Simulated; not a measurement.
# CdSi3: one candidate structure

Aim: relax CdSi3 from this start, AlF3 type (R-3c, No. 167), and see where it ends.

Computed with an electronic-structure code (DFT PBE, scalar-relativistic, plane waves, PAW, unless a step's input says otherwise).

## 1. Starting point

The structure is trigonal, space group R-3c (No. 167). The conventional cell has a = 5.902 Å, b = 5.902 Å, c = 14.899 Å, α = 90.00°, β = 90.00°, γ = 120.00°. Cd (site symmetry -3) is surrounded by 6 Si at 2.15 Å. Around Si (site symmetry 2) lie 2 Cd at 2.15 Å.

Coordinates:

```cif
data_structure
_symmetry_space_group_name_H-M 'R-3c:H'
_symmetry_Int_Tables_number 167
_cell_length_a 5.9023
_cell_length_b 5.9023
_cell_length_c 14.8993
_cell_angle_alpha 90.000
_cell_angle_beta 90.000
_cell_angle_gamma 120.000
_cell_volume 449.51
loop_
_atom_site_label
_atom_site_type_symbol
_atom_site_symmetry_multiplicity
_atom_site_Wyckoff_symbol
_atom_site_fract_x
_atom_site_fract_y
_atom_site_fract_z
_atom_site_occupancy
Cd1 Cd 6 b 0.33333 0.66667 0.16667 1
Si1 Si 18 e 0.09417 0.33333 0.08333 1
```

## 2. Quick check of gap, pressure and forces

Input file input.yaml:

```yaml
crystal:
  lattice:
    - [2.9511537164, 1.7038493925, 4.9664488711]
    - [-2.9511537164, 1.7038493925, 4.9664488711]
    - [0.0, -3.4076987851, 4.9664488711]
  atoms:
    - { symbol: Cd, position: [0.5, 0.5, 0.5] }
    - { symbol: Cd, position: [0.0, 0.0, 0.0] }
    - { symbol: Si, position: [0.1775, 0.3225, 0.75] }
    - { symbol: Si, position: [0.75, 0.1775, 0.3225] }
    - { symbol: Si, position: [0.3225, 0.75, 0.1775] }
    - { symbol: Si, position: [0.8225, 0.6775, 0.25] }
    - { symbol: Si, position: [0.25, 0.8225, 0.6775] }
    - { symbol: Si, position: [0.6775, 0.25, 0.8225] }
basis:
  ecutwfc: 420
kpoints:
  mp_grid: { grid: [6, 6, 6] }
hamiltonian:
  xc: pbe
scf:
  occupations: { method: gaussian, width: 0.1 }
  lower_state_search: "off"
output:
  forces: true
  stress: true
  eigenvalues: true
```

Command:

```
> dft run input.yaml --threads 1 --pin off --max-ram 2560MiB --backend cpu --events-out ev --progress --plain --runs-dir out
```

What it wrote, cut to the lines that bear on the results:

```text
[...]
SCF converged after 7 iterations
Free energy (F): -20299.679338 eV
[...]
E sigma→0 (E₀):  -20299.665159 eV
Entropy (-TS):   -0.028358 eV (-3.545 meV/atom)
Fermi energy:    10.092468 eV
[...]
--- Forces (eV/Å), atoms counted from 1 ---
  atom   1  Cd    -0.00000000     0.00000000     0.00000000
  atom   2  Cd     0.00000000     0.00000000     0.00000000
  atom   3  Si    -2.87984156     0.00000000    -0.00000000
  atom   4  Si     1.43992078    -2.49401595    -0.00000000
  atom   5  Si     1.43992078     2.49401595     0.00000000
  atom   6  Si     2.87984156     0.00000000     0.00000000
  atom   7  Si    -1.43992078     2.49401595     0.00000000
  atom   8  Si    -1.43992078    -2.49401595    -0.00000000
[...]
--- Stress (GPa, compression-positive) ---
       54.504776       0.000000       0.000000
        0.000000      54.504776       0.000000
        0.000000       0.000000      51.983489
  P = ⅓ Tr σ = 53.6643 GPa (536.643 kbar)
--- Band table (eV; the first three rows and the last of 32) ---
[...]
```

It took 5.9 s on 1 thread of Intel Xeon 6975P-C (Granite Rapids), shared host; peak memory 0.5 GiB.

Read-out: pressure 53.7 GPa, largest force 2.88 eV/Å, gap on this mesh none (metal). Stress or forces are large, so a loose relaxation on a coarse mesh comes first.

## 3. Rough relaxation on the coarse mesh

input.yaml, as its differences from that of step 2:

```diff
@@ -27 +27,6 @@
   eigenvalues: true
+relax:
+  adjacent_minimum: "off"
+  f_tol: 0.04
+  max_steps: 70
+  cell: { stress_tol: 0.4 }
```

Command:

```
> dft run input.yaml --threads 1 --pin off --max-ram 2560MiB --backend cpu --events-out ev --progress --plain --runs-dir out
```

What it wrote:

```text
Warning: RAYON_NUM_THREADS=1 ignored (pool sized by the plan → 1); use --threads N
Engine: dft, x86_64-unknown-linux-gnu
Pseudopotentials: kind: paw
Pseudopotential: Cd, paw, valence charge 20, recommended cutoff 420 eV (normal), Cd.paw
Pseudopotential: Si, paw, valence charge 4, recommended cutoff 420 eV (normal), Si.paw
Functional definition: PBE
  parameter kappa = 0.804
  parameter beta = 0.06672455060314922
  exchange = pbe_x(kappa = kappa, mu = beta*pi^2/3)
  correlation = pbe_c(beta = beta)
Crystal: 8 atoms, lattice volume = 149.837 Å³
Basis set: ecut = 420 eV, 2909 PW (Γ), exchange–correlation on 90×90×90 points (8 copies of the dense FFT grid, shifted against one another)
Bands: 40, of which v1, the nominal top of the filled ones, is band 32 counted from 1 (31 counted from 0)
Symmetry: 12 space group operations
Space group: R-3c (ITA 167), of the structure as read, at distance tolerance 5.3e-5 Å
k-points: 32 of 216
Non-local potential: Cd, projectors of the file, l = 0: 3, l = 1: 2, l = 2: 2, l = 3: 1
Non-local potential: Si, projectors of the file, l = 0: 2, l = 1: 2, l = 2: 2
PAW form: soft (Blöchl's): semilocal exchange-correlation on the pseudo side does not see the compensation charge
PAW one-centre angular grid: Cd, 590 points (default); XC on 64 Gauss nodes
PAW one-centre angular grid: Si, 110 points (default); XC on 64 Gauss nodes
Initial density: superposition of atomic densities (neutral atoms: chi_scale 0, normalization atom), corrected by the library's trained network
Initial wavefunctions: pseudopotential atomic-orbital guess
Functional: x = pbe(κ = 0.804, μ = 0.2195149727645171), c = pbe(β = 0.06672455060314922)
SCF iter   1: F=—  HF=-20299.677299 eV  |F-HF|=—  |Δ(HF+E_count)|=         —  Δρ=3.72e-3  dr2=1.90e-2  ethr=1.77e-3  ⟨swp⟩=6.7  Hψ=5842  notcnv=0
preconditioner: auto → Kerker (q_TF=auto, 2.368 Å⁻¹)  [metal: Δε(μ)=0.014 eV  Ē_g=10.319 eV  σ=0.100 eV  W_gap=0.08  n_scr=26 (ndim 8)  ℏωp=21.0 eV  f_vac=0.006  D(μ)=5.66/eV (n_scr^D=58)]
SCF iter   2: F=—  HF=-20299.678668 eV  |F-HF|=—  |Δ(HF+E_count)|=   1.37e-3  Δρ=2.09e-3  dr2=5.51e-3  ethr=2.96e-5  ⟨swp⟩=2.8  Hψ=2449  notcnv=0  defer=1
SCF iter   3: F=—  HF=-20299.679253 eV  |F-HF|=—  |Δ(HF+E_count)|=   5.85e-4  Δρ=5.33e-4  dr2=5.07e-4  ethr=8.60e-6  ⟨swp⟩=2.8  Hψ=1837  notcnv=0  defer=1
SCF iter   4: F=—  HF=-20299.679274 eV  |F-HF|=—  |Δ(HF+E_count)|=   2.10e-5  Δρ=1.59e-4  dr2=1.01e-4  ethr=7.92e-7  ⟨swp⟩=2.0  Hψ=1985  notcnv=0  defer=1
SCF iter   5: F=—  HF=-20299.679280 eV  |F-HF|=—  |Δ(HF+E_count)|=   5.97e-6  Δρ=7.46e-5  dr2=8.65e-6  ethr=1.58e-7  ⟨swp⟩=2.0  Hψ=1668  notcnv=0  defer=1
SCF iter   6: F=—  HF=-20299.679338 eV  |F-HF|=—  |Δ(HF+E_count)|=   5.76e-5  Δρ=2.15e-5  dr2=1.18e-6  ethr=1.35e-8  ⟨swp⟩=2.0  Hψ=1970  notcnv=0  defer=1
SCF iter   7: F=-20299.679338 eV  HF=-20299.679338 eV  |F-HF|=4.69e-8  |Δ(HF+E_count)|=   5.79e-7  Δρ=6.12e-6  dr2=9.25e-8  ethr=1.56e-10  ⟨swp⟩=8.3  Hψ=5859  notcnv=0
SCF 1 converged in 7 iterations: F = -20299.679338 eV  dr2 = 9.25e-8
relax step   1: F+E_penalty+E_count = -20299.67933835 eV  Δ(F+E_penalty+E_count) = +0.000e0 eV  max|allowed force component| = 2.880e0 eV/Å  Δτ_max = 0.0000 Å  P = +53.664 GPa  Ω = 149.837 Å³  (7 SCF iters, dr2 threshold 1.00e-7 eV, accepted)
Crystal: 8 atoms, lattice volume = 172.368 Å³
Basis set: ecut = 420 eV, 3401 PW (Γ), exchange–correlation on 90×90×90 points (8 copies of the dense FFT grid, shifted against one another)
Initial density: handed on by an earlier stage of this run
Initial wavefunctions: those handed on with the density
iter 1 solved again at ethr=4.79e-4 eV; its pass at ethr=3.10e-3 eV (dr2=3.07e-1 eV) is discarded
SCF iter   1: F=—  HF=-20306.389344 eV  |F-HF|=—  |Δ(HF+E_count)|=         —  Δρ=1.17e-2  dr2=3.14e-1  ethr=4.79e-4  ⟨swp⟩=1.1  Hψ=7265  notcnv=0
preconditioner: auto → Kerker (q_TF=auto, 2.313 Å⁻¹)  [metal: Δε(μ)=0.018 eV  Ē_g=9.513 eV  σ=0.100 eV  W_gap=0.10  n_scr=26 (ndim 8)  ℏωp=19.6 eV  f_vac=0.008  D(μ)=5.53/eV (n_scr^D=50)]
SCF iter   2: F=—  HF=-20306.302798 eV  |F-HF|=—  |Δ(HF+E_count)|=   8.65e-2  Δρ=4.64e-3  dr2=3.92e-2  ethr=4.79e-4  ⟨swp⟩=2.0  Hψ=2295  notcnv=0
SCF iter   3: F=—  HF=-20306.292079 eV  |F-HF|=—  |Δ(HF+E_count)|=   1.07e-2  Δρ=1.84e-3  dr2=5.09e-3  ethr=6.12e-5  ⟨swp⟩=2.5  Hψ=1916  notcnv=0
SCF iter   4: F=—  HF=-20306.291805 eV  |F-HF|=—  |Δ(HF+E_count)|=   2.74e-4  Δρ=3.86e-4  dr2=3.66e-4  ethr=7.95e-6  ⟨swp⟩=2.2  Hψ=1986  notcnv=0
SCF iter   5: F=—  HF=-20306.291957 eV  |F-HF|=—  |Δ(HF+E_count)|=   1.52e-4  Δρ=1.39e-4  dr2=6.51e-5  ethr=5.72e-7  ⟨swp⟩=2.3  Hψ=2000  notcnv=0
SCF iter   6: F=—  HF=-20306.291984 eV  |F-HF|=—  |Δ(HF+E_count)|=   2.73e-5  Δρ=4.06e-5  dr2=4.47e-6  ethr=1.02e-7  ⟨swp⟩=2.6  Hψ=2082  notcnv=0
SCF iter   7: F=-20306.291986 eV  HF=-20306.291986 eV  |F-HF|=1.44e-7  |Δ(HF+E_count)|=   1.81e-6  Δρ=8.57e-6  dr2=1.68e-7  ethr=1.25e-9  ⟨swp⟩=7.1  Hψ=5763  notcnv=0
SCF 2 converged in 7 iterations: F = -20306.291986 eV  dr2 = 1.68e-7
relax step   2: F+E_penalty+E_count = -20306.29198603 eV  Δ(F+E_penalty+E_count) = -6.613e0 eV  max|allowed force component| = 2.071e0 eV/Å  Δτ_max = 0.0794 Å  P = +26.051 GPa  Ω = 172.368 Å³  energy of the carried Pulay correction = -5.865e-3 eV  (7 SCF iters, dr2 threshold 8.00e-7 eV, accepted)
Crystal: 8 atoms, lattice volume = 189.315 Å³
Basis set: ecut = 420 eV, 3707 PW (Γ), exchange–correlation on 90×90×90 points (8 copies of the dense FFT grid, shifted against one another)
iter 1 solved again at ethr=2.84e-4 eV; its pass at ethr=3.10e-3 eV (dr2=1.82e-1 eV) is discarded
SCF iter   1: F=—  HF=-20310.570378 eV  |F-HF|=—  |Δ(HF+E_count)|=         —  Δρ=9.12e-3  dr2=1.87e-1  ethr=2.84e-4  ⟨swp⟩=1.0  Hψ=7128  notcnv=0
preconditioner: auto → Kerker (q_TF=auto, 2.277 Å⁻¹)  [metal: Δε(μ)=0.034 eV  Ē_g=8.672 eV  σ=0.100 eV  W_gap=0.19  n_scr=32 (ndim 8)  ℏωp=18.7 eV  f_vac=0.000  D(μ)=5.88/eV (n_scr^D=52)]
SCF iter   2: F=—  HF=-20310.523135 eV  |F-HF|=—  |Δ(HF+E_count)|=   4.72e-2  Δρ=3.81e-3  dr2=2.54e-2  ethr=2.84e-4  ⟨swp⟩=2.0  Hψ=2274  notcnv=0
SCF iter   3: F=—  HF=-20310.518456 eV  |F-HF|=—  |Δ(HF+E_count)|=   4.68e-3  Δρ=1.48e-3  dr2=3.71e-3  ethr=3.97e-5  ⟨swp⟩=2.5  Hψ=2002  notcnv=0
SCF iter   4: F=—  HF=-20310.518776 eV  |F-HF|=—  |Δ(HF+E_count)|=   3.20e-4  Δρ=3.43e-4  dr2=4.33e-4  ethr=5.79e-6  ⟨swp⟩=2.0  Hψ=1969  notcnv=0
SCF iter   5: F=—  HF=-20310.518905 eV  |F-HF|=—  |Δ(HF+E_count)|=   1.29e-4  Δρ=1.38e-4  dr2=6.01e-5  ethr=6.76e-7  ⟨swp⟩=2.6  Hψ=2055  notcnv=0
SCF iter   6: F=—  HF=-20310.518919 eV  |F-HF|=—  |Δ(HF+E_count)|=   1.42e-5  Δρ=3.87e-5  dr2=3.10e-6  ethr=9.39e-8  ⟨swp⟩=2.0  Hψ=2032  notcnv=0
SCF iter   7: F=-20310.518920 eV  HF=-20310.518920 eV  |F-HF|=5.06e-8  |Δ(HF+E_count)|=   8.99e-7  Δρ=5.89e-6  dr2=8.92e-8  ethr=1.25e-9  ⟨swp⟩=6.7  Hψ=5573  notcnv=0
SCF 3 converged in 7 iterations: F = -20310.518920 eV  dr2 = 8.92e-8
relax step   3: F+E_penalty+E_count = -20310.51891999 eV  Δ(F+E_penalty+E_count) = -4.227e0 eV  max|allowed force component| = 1.641e0 eV/Å  Δτ_max = 0.1949 Å  P = +9.390 GPa  Ω = 189.315 Å³  energy of the carried Pulay correction = -9.768e-3 eV  (7 SCF iters, dr2 threshold 8.00e-7 eV, accepted)
[... from here on, the SCF cycles and remarks between the steps are left out ...]
relax step   4: F+E_penalty+E_count = -20312.64708991 eV  Δ(F+E_penalty+E_count) = -2.128e0 eV  max|allowed force component| = 1.255e0 eV/Å  Δτ_max = 0.1904 Å  P = +1.126 GPa  Ω = 195.877 Å³  energy of the carried Pulay correction = -1.118e-2 eV  (7 SCF iters, dr2 threshold 8.00e-7 eV, accepted)
relax step   5: F+E_penalty+E_count = -20314.25514652 eV  Δ(F+E_penalty+E_count) = -1.608e0 eV  max|allowed force component| = 1.136e0 eV/Å  Δτ_max = 0.1950 Å  P = -3.819 GPa  Ω = 194.241 Å³  energy of the carried Pulay correction = -1.083e-2 eV  (6 SCF iters, dr2 threshold 8.00e-7 eV, accepted)
relax step   6: F+E_penalty+E_count = -20316.05392994 eV  Δ(F+E_penalty+E_count) = -1.799e0 eV  max|allowed force component| = 1.177e0 eV/Å  Δτ_max = 0.1951 Å  P = -6.371 GPa  Ω = 186.345 Å³  energy of the carried Pulay correction = -9.112e-3 eV  (6 SCF iters, dr2 threshold 8.00e-7 eV, accepted)
relax step   7: F+E_penalty+E_count = -20317.89548872 eV  Δ(F+E_penalty+E_count) = -1.842e0 eV  max|allowed force component| = 9.737e-1 eV/Å  Δτ_max = 0.1951 Å  P = -6.788 GPa  Ω = 177.318 Å³  energy of the carried Pulay correction = -7.047e-3 eV  (6 SCF iters, dr2 threshold 8.00e-7 eV, accepted)
relax step   8: F+E_penalty+E_count = -20318.63552812 eV  Δ(F+E_penalty+E_count) = -7.400e-1 eV  max|allowed force component| = 9.329e-1 eV/Å  Δτ_max = 0.1951 Å  P = -0.944 GPa  Ω = 165.486 Å³  energy of the carried Pulay correction = -4.162e-3 eV  (7 SCF iters, dr2 threshold 8.00e-7 eV, accepted)
relax step   9: F+E_penalty+E_count = -20319.00637849 eV  Δ(F+E_penalty+E_count) = -3.709e-1 eV  max|allowed force component| = 1.292e-1 eV/Å  Δτ_max = 0.0534 Å  P = -2.004 GPa  Ω = 159.075 Å³  energy of the carried Pulay correction = -2.508e-3 eV  (6 SCF iters, dr2 threshold 8.00e-7 eV, accepted)
relax step  10: F+E_penalty+E_count = -20319.20736744 eV  Δ(F+E_penalty+E_count) = -2.010e-1 eV  max|allowed force component| = 7.741e-2 eV/Å  Δτ_max = 0.0123 Å  P = -0.818 GPa  Ω = 151.216 Å³  energy of the carried Pulay correction = -3.839e-4 eV  (5 SCF iters, dr2 threshold 8.00e-7 eV, accepted)
relax step  11: F+E_penalty+E_count = -20319.34520523 eV  Δ(F+E_penalty+E_count) = -1.378e-1 eV  max|allowed force component| = 1.205e-2 eV/Å  Δτ_max = 0.0115 Å  P = +0.719 GPa  Ω = 144.279 Å³  energy of the carried Pulay correction = +1.585e-3 eV  (5 SCF iters, dr2 threshold 8.00e-7 eV, accepted)
relax step  12: F+E_penalty+E_count = -20319.35448903 eV  Δ(F+E_penalty+E_count) = -9.284e-3 eV  max|allowed force component| = 1.359e-1 eV/Å  Δτ_max = 0.0228 Å  P = -0.181 GPa  Ω = 145.230 Å³  energy of the carried Pulay correction = +1.309e-3 eV  (5 SCF iters, dr2 threshold 8.00e-7 eV, accepted)
relax step  13: F+E_penalty+E_count = -20319.36681729 eV  Δ(F+E_penalty+E_count) = -1.233e-2 eV  max|allowed force component| = 2.222e-2 eV/Å  Δτ_max = 0.0150 Å  P = +0.190 GPa  Ω = 144.419 Å³  energy of the carried Pulay correction = +1.544e-3 eV  (5 SCF iters, dr2 threshold 8.00e-7 eV, accepted)
Basis set: ecut = 420 eV, 2821 PW (Γ), exchange–correlation on 80×80×80 points (8 copies of the dense FFT grid, shifted against one another)
Initial wavefunctions: pseudopotential atomic-orbital guess (no wavefunctions were taken with the density)
iter 1 solved again at ethr=1.86e-7 eV; its pass at ethr=3.10e-3 eV (dr2=1.19e-4 eV) is discarded
SCF iter   1: F=—  HF=-20319.372130 eV  |F-HF|=—  |Δ(HF+E_count)|=         —  Δρ=1.97e-4  dr2=6.34e-6  ethr=1.86e-7  ⟨swp⟩=3.0  Hψ=8693  notcnv=0
preconditioner: auto → Kerker (q_TF=auto, 2.382 Å⁻¹)  [metal: Δε(μ)=0.017 eV  Ē_g=8.722 eV  σ=0.100 eV  W_gap=0.10  n_scr=32 (ndim 8)  ℏωp=21.4 eV  f_vac=0.000  D(μ)=2.56/eV (n_scr^D=14)]
SCF iter   2: F=—  HF=-20319.372130 eV  |F-HF|=—  |Δ(HF+E_count)|=   1.18e-7  Δρ=1.03e-4  dr2=1.88e-6  ethr=9.91e-9  ⟨swp⟩=3.0  Hψ=2520  notcnv=0
SCF iter   3: F=—  HF=-20319.372149 eV  |F-HF|=—  |Δ(HF+E_count)|=   1.96e-5  Δρ=1.33e-5  dr2=4.84e-8  ethr=2.94e-9  ⟨swp⟩=2.0  Hψ=2044  notcnv=0
SCF iter   4: F=-20319.372149 eV  HF=-20319.372149 eV  |F-HF|=1.94e-9  |Δ(HF+E_count)|=   1.24e-7  Δρ=2.05e-6  dr2=3.05e-9  ethr=8.00e-12  ⟨swp⟩=5.9  Hψ=4983  notcnv=0
SCF 14 converged in 4 iterations: F = -20319.372149 eV  dr2 = 3.05e-9
relax step  14: F+E_penalty+E_count = -20319.37214948 eV  Δ(F+E_penalty+E_count) = -5.332e-3 eV  max|allowed force component| = 2.005e-2 eV/Å  Δτ_max = 0.0000 Å  P = +0.229 GPa  Ω = 144.419 Å³  stress off target by 2.54e-1 GPa  SCF on the basis re-selected at this cell (its energy is not comparable with the rows above)  (4 SCF iters)
basis re-selected at this cell: Δ(F+E_penalty+E_count) = -5.332e-3 eV, ΔP = +0.039 GPa vs the last step (what re-selecting the basis moved, of the pressure what is left beyond the Pulay correction that the steps carried, after the strain that the cell walked since its last selection, with what the two solves' SCF thresholds leave and, on support functions, any second-order correction that the steps lacked; it is no measure of the basis error at this ecutwfc). The dense FFT grid was sized anew with the basis: this SCF ran on 40×40×40 points, the steps before it on 45×45×45, so part of this shift can come from that change (see relax.cell in the input reference). This SCF's stress stands 2.54e-1 GPa from its target on what of the cell is left free (relax.cell.stress_tol is 4.00e-1 GPa) and its largest allowed force component is 2.00e-2 eV/Å (relax.f_tol is 4.00e-2 eV/Å): within both
SCF converged after 4 iterations
Free energy (F): -20319.372149 eV
Harris-Foulkes:  -20319.372149 eV  (|F-HF|=1.94e-9)
Internal energy: -20319.359347 eV  (E = F + TS)
E sigma→0 (E₀):  -20319.365748 eV
Entropy (-TS):   -0.012802 eV (-1.600 meV/atom)
Fermi energy:    10.357293 eV
--- Per-component energies (eV) ---
  E_band       = -833.557200
  E_kinetic    = 1244.080408
  E_local      = -8084.050649  (includes V_loc(G=0)·N_el)
  E_nonlocal   = 217.491537
  E_hartree    = 3799.532536
  E_xc         = -685.691624
  E_vxc        = -725.079803  (∫ρ·V_xc dr)
  E_paw        = -11235.264672  (= ΣΔE_a)
  E_vpaw       = -1085.064511  (= ΣTr[D̂ρ^β])
  E_aug_tail   = 0.000072  (compensation charges beyond the density's cutoff)
  E_ewald      = -5575.456955
  E_smearing   = -0.012802  (= −TS)
  E_closure    = 0.000000  (closes the sum)
  Σ components = -20319.372149   (vs F -20319.372149, Δ=0.00e0)
--- Forces (eV/Å), atoms counted from 1 ---
  atom   1  Cd     0.00000000     0.00000000     0.00000000
  atom   2  Cd     0.00000000     0.00000000     0.00000000
  atom   3  Si     0.02004671     0.00000000    -0.00000000
  atom   4  Si    -0.01002336     0.01736096     0.00000000
  atom   5  Si    -0.01002336    -0.01736096    -0.00000000
  atom   6  Si    -0.02004671    -0.00000000     0.00000000
  atom   7  Si     0.01002336    -0.01736096    -0.00000000
  atom   8  Si     0.01002336     0.01736096     0.00000000
  max |Σ_I F_I| component: 1.91e-17 eV/Å
--- Stress (GPa, compression-positive) ---
        0.253786      -0.000000      -0.000000
       -0.000000       0.253786       0.000000
       -0.000000       0.000000       0.178277
  P = ⅓ Tr σ = 0.2286 GPa (2.286 kbar)
--- Band table (eV; the first three rows and the last of 32) ---
  k-point 0: bands = ["-92.5877", "-92.5877", "-53.6408", "-53.6408", "-53.6406", "-53.6406", "-53.6311", "-53.6310", "-1.9507", "0.5852", "0.5852", "1.3164", "1.3164", "1.3243", "1.3245", "1.3245", "1.4703", "1.6038", "1.6038", "2.1577", "3.8548", "3.8548", "4.6661", "4.6661", "5.8710", "6.4775", "6.4775", "6.5875", "7.4716", "7.4716", "8.0495", "8.1859", "8.5397", "12.4612", "12.4612", "12.9032", "12.9032", "12.9080", "13.8033", "15.4064"]
  k-point 1: bands = ["-92.5877", "-92.5877", "-53.6408", "-53.6408", "-53.6406", "-53.6406", "-53.6311", "-53.6310", "-1.8015", "0.4477", "0.6427", "1.2792", "1.3020", "1.3066", "1.3261", "1.3370", "1.4513", "1.5762", "1.5845", "2.0477", "3.4741", "3.7667", "4.7203", "4.8508", "5.6727", "5.8453", "6.8352", "7.0622", "7.4852", "7.6638", "8.2593", "9.1173", "9.3920", "10.8802", "11.2076", "12.8538", "13.2500", "14.0982", "14.5852", "15.1444"]
  k-point 2: bands = ["-92.5877", "-92.5877", "-53.6408", "-53.6408", "-53.6407", "-53.6407", "-53.6311", "-53.6310", "-1.3677", "-0.0046", "0.7948", "1.1603", "1.2478", "1.3105", "1.3339", "1.3886", "1.4163", "1.5179", "1.5268", "1.6128", "3.6098", "3.7435", "4.4734", "4.6463", "5.4240", "5.9564", "6.4254", "7.1873", "8.5216", "8.5891", "8.9472", "9.6166", "10.3634", "10.7930", "11.1021", "12.7128", "12.9698", "13.2089", "13.7595", "14.0295"]
  k-point 31: bands = ["-92.5877", "-92.5877", "-53.6407", "-53.6407", "-53.6407", "-53.6407", "-53.6311", "-53.6311", "-0.2258", "-0.2258", "1.0466", "1.0466", "1.0466", "1.0466", "1.4489", "1.4489", "1.4489", "1.4489", "1.7359", "1.7359", "3.2813", "3.2813", "3.2813", "3.2813", "4.0826", "4.0826", "9.4475", "9.4475", "9.4475", "9.4475", "9.8408", "9.8408", "12.5642", "12.5642", "12.5642", "12.5642", "12.5936", "12.5936", "14.4657", "14.4657"]
--- Relaxed structure (13 steps of the walk, 13 accepted, 1 SCFs on fresh bases) ---
  F+E_penalty+E_count = -20319.37214948 eV   max|allowed force component| = 2.005e-2 eV/Å   (the final SCF, on the basis selected at the relaxed cell)
  cell:  # Å, volume = 144.4190 Å³
    - [3.221970294190762, 1.8602054166585373, 4.015971653329045]
    - [-3.221970294190762, 1.8602054166585373, 4.015971653329045]
    - [4.9837822643025605e-33, -3.720410833357506, 4.0159716533103165]
  atoms:
    - { symbol: Cd, position: [0.5, 0.5, 0.5] }
    - { symbol: Cd, position: [2.7787143878513763e-18, -7.848956724518282e-19, -1.993818715413741e-18] }
    - { symbol: Si, position: [-0.02166433163589182, 0.5216643316358918, 0.7500000000000001] }
    - { symbol: Si, position: [0.75, -0.02166433163589171, 0.5216643316358918] }
    - { symbol: Si, position: [0.5216643316358918, 0.7499999999999998, -0.02166433163589182] }
    - { symbol: Si, position: [1.0216643316358918, 0.4783356683641083, 0.2499999999999999] }
    - { symbol: Si, position: [0.24999999999999994, 1.0216643316358915, 0.4783356683641081] }
    - { symbol: Si, position: [0.47833566836410824, 0.25000000000000017, 1.021664331635892] }
```

It took 76 s on 1 thread of Intel Xeon 6975P-C (Granite Rapids), shared host; peak memory 0.53 GiB.

Relaxation path:

| step | energy from step 1 (eV/cell) | largest force component (eV/Å) | pressure (GPa) | volume (Å³) |
| --- | --- | --- | --- | --- |
| 1 | 0.0000 | 2.8798 | 53.66 | 149.84 |
| 2 | -6.6126 | 2.0708 | 26.05 | 172.37 |
| 3 | -10.8396 | 1.6409 | 9.39 | 189.32 |
| 4 | -12.9678 | 1.2546 | 1.13 | 195.88 |
| 5 | -14.5758 | 1.1358 | -3.82 | 194.24 |
| 6 | -16.3746 | 1.1772 | -6.37 | 186.34 |
| 7 | -18.2162 | 0.9737 | -6.79 | 177.32 |
| 8 | -18.9562 | 0.9329 | -0.94 | 165.49 |
| 9 | -19.3270 | 0.1292 | -2.00 | 159.07 |
| 10 | -19.5280 | 0.0774 | -0.82 | 151.22 |
| 11 | -19.6659 | 0.0120 | 0.72 | 144.28 |
| 12 | -19.6752 | 0.1359 | -0.18 | 145.23 |
| 13 | -19.6875 | 0.0222 | 0.19 | 144.42 |
| 14 | -19.6928 | 0.0200 | 0.23 | 144.42 |

Step 1 is the start. Step 14 repeats the geometry before it on a plane-wave basis chosen anew for that cell, so its energy need not be comparable with the rows above.

Lengths and angles in the start's conventional setting:

|  | before | after | change |
| --- | --- | --- | --- |
| a (Å) | 5.902 | 6.444 | +9.2 % |
| b (Å) | 5.902 | 6.444 | +9.2 % |
| c (Å) | 14.899 | 12.048 | -19.1 % |
| volume (Å³/atom) | 18.73 | 18.05 | -3.6 % |
| shortest distance (Å) | 2.151 | 2.549 | +18.5 % |
| space group (0.01 Å) | R-3c | R-3c | same |

Forces and stress were held to the start's 12 operations: a distortion of lower symmetry was not tested.

[end of part 1 of 2]
